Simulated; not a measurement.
# Ti4VAg: the cost of one run

Method: DFT PBE, scalar-relativistic, plane waves, PAW.

## (1) The structure to begin with

The structure is tetragonal, space group P4/mmm (No. 123). The conventional cell has a = 2.934 Å, b = 2.934 Å, c = 11.255 Å, α = 90.00°, β = 90.00°, γ = 90.00°. Ti (site symmetry 4mm) is surrounded by 8 Ti at 2.80 to 2.93 Å and 4 Ag at 2.91 Å. Around Ti (site symmetry 4mm) lie 4 Cu at 2.69 Å and 8 Ti at 2.80 to 2.93 Å. Cu (site symmetry 4/mmm) is surrounded by 8 Ti at 2.69 Å and 4 Cu at 2.93 Å. Around Ag (site symmetry 4/mmm) lie 8 Ti at 2.91 Å and 4 Ag at 2.93 Å.

Structure file:

```cif
data_structure
_symmetry_space_group_name_H-M 'P 1'
_symmetry_Int_Tables_number 1
_cell_length_a 2.9338
_cell_length_b 2.9338
_cell_length_c 11.2545
_cell_angle_alpha 90.000
_cell_angle_beta 90.000
_cell_angle_gamma 90.000
_cell_volume 96.87
loop_
_atom_site_label
_atom_site_type_symbol
_atom_site_fract_x
_atom_site_fract_y
_atom_site_fract_z
_atom_site_occupancy
Ti1 Ti 0.50000 0.50000 0.18097 1
Ti2 Ti 0.00000 0.00000 0.65245 1
Ti3 Ti 0.00000 0.00000 0.34755 1
Ti4 Ti 0.50000 0.50000 0.81903 1
Cu1 Cu 0.50000 0.50000 0.50000 1
Ag1 Ag 0.00000 0.00000 0.00000 1
```

The structure comes from the Materials Project (structure only).

## (2) One element swapped, cell strained: Cu → V, first probe

Against the listed cell: V takes all sites of Cu, and lengths are scaled by 1.014 as a first guess of the size; strain xx, yy, zz, yz, xz, xy = +0.7, +0.7, +0.7, +0.0, +0.0, +0.0 %.

File input.yaml:

```yaml
crystal:
  lattice:
    - [2.9956388825, 0.0, 0.0]
    - [0.0, 2.9956388825, 0.0]
    - [0.0, 0.0, 11.4917544856]
  atoms:
    - { symbol: Ti, position: [0.5, 0.5, 0.18097198] }
    - { symbol: Ti, position: [0.0, 0.0, 0.65245367] }
    - { symbol: Ti, position: [0.0, 0.0, 0.34754633] }
    - { symbol: Ti, position: [0.5, 0.5, 0.81902802] }
    - { symbol: V, position: [0.5, 0.5, 0.5], spin: 2.0 }
    - { symbol: Ag, position: [0.0, 0.0, 0.0] }
basis:
  ecutwfc: 420
kpoints:
  mp_grid: { grid: [6, 6, 2] }
hamiltonian:
  xc: pbe
scf:
  occupations: { method: gaussian, width: 0.1 }
  lower_state_search: "off"
output:
  forces: true
  stress: true
  eigenvalues: true
  populations: true
magnetization:
  spin_polarized: true
```

**Question.** How long does this run take on 1 thread of an Arm CPU, shared host, and how much memory does it need?

About 23 s, with a peak of 0.48 GiB.
